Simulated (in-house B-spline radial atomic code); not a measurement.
# Pa⁸⁶⁺: parity violation, electron EDM and field shifts

Aim: for Pa⁸⁶⁺, one electron outside the core [He] 2s2, the dipole amplitudes that the weak charge of the nucleus induces, the enhancement of an electron EDM and the field-shift constants, at three levels.

Program: an in-house B-spline radial atomic code, version 1. Level of theory: Dirac-Hartree-Fock, RPA and Brueckner orbitals, sums over states, B-spline basis. These are calculated values, not measurements, unless marked.

## 1. What is computed

| Quantity | Value |
| --- | --- |
| element | protactinium (Z = 91) |
| charge | +86 |
| closed core | [He] 2s2 |
| nucleus | mass number 231, rms radius 5.700 fm |

## 2. The run and its levels

Input settings, with the grid that the program derived:

```ini
basis_form = 2
Z = 91
core_configuration = [He] 2s2
rms_radius = 5.699522479557397
mass_number = 231
speed_of_light = 137.035999084
box_radius = 0.805
lmax = 6
intervals = 52
virtual_cutoff = 16562.0
```

Started as:

```
$ python run_mb.py task.json out
```

task.json holds these settings.

From the run's result record (rounded, not every field):

```text
{
  "status": "converged",
  "levels_used [hartree]": {
    "3s1/2": [-487.1719, -487.2523],
    "4s1/2": [-265.7511, -265.7733],
    "5s1/2": [-166.51, -166.5195],
    "2p1/2": [-1134.47, -1134.401],
    "3p1/2": [-482.4026, -482.4282],
    "4p1/2": [-263.8664, -263.8749],
    "2p3/2": [-990.2085, -990.222],
    "3p3/2": [-440.0509, -440.0675],
    "4p3/2": [-246.2936, -246.2997],
    "3d3/2": [-437.1201, -437.3543],
    "4d3/2": [-245.143, -245.2326],
    "5d3/2": [-156.1248, -156.1685],
    "3d5/2": [-426.6838, -426.713],
    "4d5/2": [-240.6982, -240.7082],
    "5d5/2": [-153.8159, -153.8207]
  },
  "lowest_core_excitation [hartree]": 10.6702
}
```

It took 2.6 s on 1 thread of Arm Neoverse V1, shared host; peak memory 0.16 GiB.

Valence levels (eV):

```
state       DHF  Brueckner   shift
3s1/2  -13256.6   -13258.8   -2.19
4s1/2  -7231.45   -7232.06  -0.604
5s1/2  -4530.97   -4531.23  -0.258
2p1/2  -30870.5   -30868.6    1.88
3p1/2  -13126.8   -13127.5  -0.695
4p1/2  -7180.17   -7180.40  -0.231
2p3/2  -26944.9   -26945.3  -0.369
3p3/2  -11974.4   -11974.8  -0.451
4p3/2  -6701.99   -6702.16  -0.167
```

## 3. Parity-violating amplitudes

In the record:

```text
{
  "pnc": [
    ["4s1/2", "3s1/2", 0.074534, 0.082367, 0.082007],
    ["3d3/2", "3s1/2", 0.32516, 0.38583, 0.38125],
    ["3p1/2", "2p1/2", 0.017039, 0.053594, 0.050964],
    ["2p3/2", "2p1/2", 0.088928, 0.1874, 0.17897],
    ["5s1/2", "3s1/2", 0.034204, 0.036097, 0.036003]
  ]
}
```

Size of E1 per unit weak charge (10⁻¹¹ e bohr):

```
pair of states      DHF      RPA  Brueckner + RPA
 4s1/2 – 3s1/2  0.07453  0.08237          0.08201
 3d3/2 – 3s1/2   0.3252   0.3858           0.3812
 3p1/2 – 2p1/2  0.01704  0.05359          0.05096
 2p3/2 – 2p1/2  0.08893   0.1874           0.1790
 5s1/2 – 3s1/2  0.03420  0.03610          0.03600
```

## 4. Electron EDM and scalar-pseudoscalar coupling

From the result record:

```text
{
  "edm": [
    ["3s1/2", 748.85, 1214.2, 1199.8, -4.9049, -7.8955, -7.8017],
    ["4s1/2", 1513.0, 2245.0, 2227.8, -9.9676, -14.673, -14.561],
    ["2p1/2", -163.46, -1381.3, -1319.0, 1.0523, 8.8845, 8.4832],
    ["3p1/2", -757.42, -1227.7, -1213.3, 4.9615, 7.9834, 7.8895]
  ]
}
```

Enhancement factor of the electron EDM:

```
state     DHF    RPA  Brueckner + RPA
3s1/2   748.9   1214             1200
4s1/2    1513   2245             2228
2p1/2  -163.5  -1381            -1319
3p1/2  -757.4  -1228            -1213
```

## 5. Response to the nuclear radius

The record's fields for this part:

```text
{
  "field_shift [state, GHz/fm^2 (three levels)]": [
    ["3s1/2", 48882.0, 48453.0, 48422.0],
    ["4s1/2", 20137.0, 19942.0, 19930.0],
    ["2p1/2", 18163.0, 12859.0, 12865.0],
    ["3p1/2", 6269.6, 4850.4, 4851.4],
    ["2p3/2", 0.34796, -3312.4, -3312.6],
    ["3p3/2", 0.13426, -846.71, -846.81],
    ["3d3/2", 0.0015435, -579.67, -581.2],
    ["4d3/2", 0.00095205, -220.23, -220.52],
    ["3d5/2", -9.231e-07, -492.75, -492.87],
    ["4d5/2", -5.4836e-07, -188.57, -188.59]
  ]
}
```

Field-shift constants (GHz/fm²):

```
state        DHF     RPA  Brueckner + RPA
3s1/2      48882   48453            48422
4s1/2      20137   19942            19930
2p1/2      18163   12859            12865
3p1/2       6270    4850             4851
2p3/2     0.3480   -3312            -3313
3p3/2     0.1343  -846.7           -846.8
3d3/2   0.001543  -579.7           -581.2
4d3/2  0.0009520  -220.2           -220.5
```

## 6. What came out

| quantity | value |
| --- | --- |
| E1 (4s1/2 – 3s1/2) per unit weak charge | 0.08201 × 10⁻¹¹ e bohr |
| EDM enhancement, 3s1/2 | 1200 |
| atomic EDM per C_SP and nucleon, 3s1/2 | -7.802 × 10⁻²⁰ e cm |
| field shift, 3s1/2 | 48422 GHz/fm² |

The 4s1/2 – 3s1/2 amplitude changes by +11 % from DHF to RPA and by -0.44 % more on Brueckner orbitals. The EDM enhancement of 3s1/2 is 1200, so in that state the EDM exceeds the electron's own. It is not the lowest valence state computed (2p1/2). These effects come from s and p1/2 electrons at the nucleus and grow steeply with Z. 2p3/2 has no density at the nucleus, so its DHF field shift is near zero; the RPA value, -3312 GHz/fm², comes from the core's response and has the opposite sign to that of the s states. Breit, QED, the neutron skin and higher orders are left out.
